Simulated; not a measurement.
# NiBi3: the cost of one run

Program: an electronic-structure code. Level of theory: DFT PBE, scalar-relativistic, plane waves, PAW. These are calculated values, not measurements.

### 1 The starting structure

Symmetry: Pnma, No. 62, orthorhombic system. The conventional cell has a = 9.047 Å, b = 4.120 Å, c = 11.657 Å, α = 90.00°, β = 90.00°, γ = 90.00°. Ni (site symmetry m) has 2 Ni at 2.62 Å and 7 Bi at 2.74 to 2.81 Å as nearest neighbours. Bi (site symmetry m) has 3 Ni at 2.74 to 2.81 Å as nearest neighbours. Around Bi (site symmetry m) lie 1 Ni at 2.74 Å. Bi (site symmetry m) is surrounded by 3 Ni at 2.77 to 2.78 Å.

Coordinates:

```
CELL_PARAMETERS angstrom
9.04731 0.00000 0.00000
0.00000 4.11977 0.00000
0.00000 0.00000 11.65702
ATOMIC_POSITIONS crystal
Ni 0.08671 0.25000 0.48192
Ni 0.91329 0.75000 0.51808
Ni 0.58671 0.25000 0.01808
Ni 0.41329 0.75000 0.98192
Bi 0.20083 0.75000 0.60949
Bi 0.79917 0.25000 0.39051
Bi 0.70083 0.75000 0.89051
Bi 0.29917 0.25000 0.10949
Bi 0.12709 0.75000 0.90584
Bi 0.87291 0.25000 0.09416
Bi 0.62709 0.75000 0.59416
Bi 0.37291 0.25000 0.40584
Bi 0.40949 0.25000 0.82365
Bi 0.59051 0.75000 0.17635
Bi 0.90949 0.25000 0.67635
Bi 0.09051 0.75000 0.32365
```

This cell comes from an earlier session at PBE: 27.156 Å³/atom at 0.02 GPa, on a 4×8×4 mesh.

### 2 Antiferromagnetic, in the cell as typed

Input file input.yaml:

```yaml
crystal:
  lattice:
    - [9.0473094383, 0.0, 0.0]
    - [0.0, 4.119770906, 0.0]
    - [0.0, 0.0, 11.6570167412]
  atoms:
    - { symbol: Ni, position: [0.0867129421, 0.25, 0.4819224991], spin: 0.8 }
    - { symbol: Ni, position: [0.9132870579, 0.75, 0.5180775009], spin: -0.8 }
    - { symbol: Ni, position: [0.5867129421, 0.25, 0.0180775009], spin: 0.8 }
    - { symbol: Ni, position: [0.4132870579, 0.75, 0.9819224991], spin: -0.8 }
    - { symbol: Bi, position: [0.2008346135, 0.75, 0.609487063] }
    - { symbol: Bi, position: [0.7991653865, 0.25, 0.390512937] }
    - { symbol: Bi, position: [0.7008346135, 0.75, 0.890512937] }
    - { symbol: Bi, position: [0.2991653865, 0.25, 0.109487063] }
    - { symbol: Bi, position: [0.1270850748, 0.75, 0.9058398623] }
    - { symbol: Bi, position: [0.8729149252, 0.25, 0.0941601377] }
    - { symbol: Bi, position: [0.6270850748, 0.75, 0.5941601377] }
    - { symbol: Bi, position: [0.3729149252, 0.25, 0.4058398623] }
    - { symbol: Bi, position: [0.4094943728, 0.25, 0.8236470687] }
    - { symbol: Bi, position: [0.5905056272, 0.75, 0.1763529313] }
    - { symbol: Bi, position: [0.9094943728, 0.25, 0.6763529313] }
    - { symbol: Bi, position: [0.0905056272, 0.75, 0.3236470687] }
basis:
  ecutwfc: 420
  ecutrho_ratio: 4
kpoints:
  mp_grid: { grid: [4, 8, 4] }
hamiltonian:
  xc: pbe
scf:
  occupations: { method: gaussian, width: 0.05 }
  lower_state_search: "off"
output:
  forces: true
  stress: true
  eigenvalues: true
  populations: true
magnetization:
  spin_polarized: true
```

The run is started by

```sh
$ dft run input.yaml --threads 8 --pin off --max-ram 22528MiB --backend cpu --events-out ev --progress --plain --runs-dir out
```

Q: Estimate wall time and peak memory on 8 threads of Arm Neoverse V1, shared host.

About 4.4 min, with a peak of 5.3 GiB.
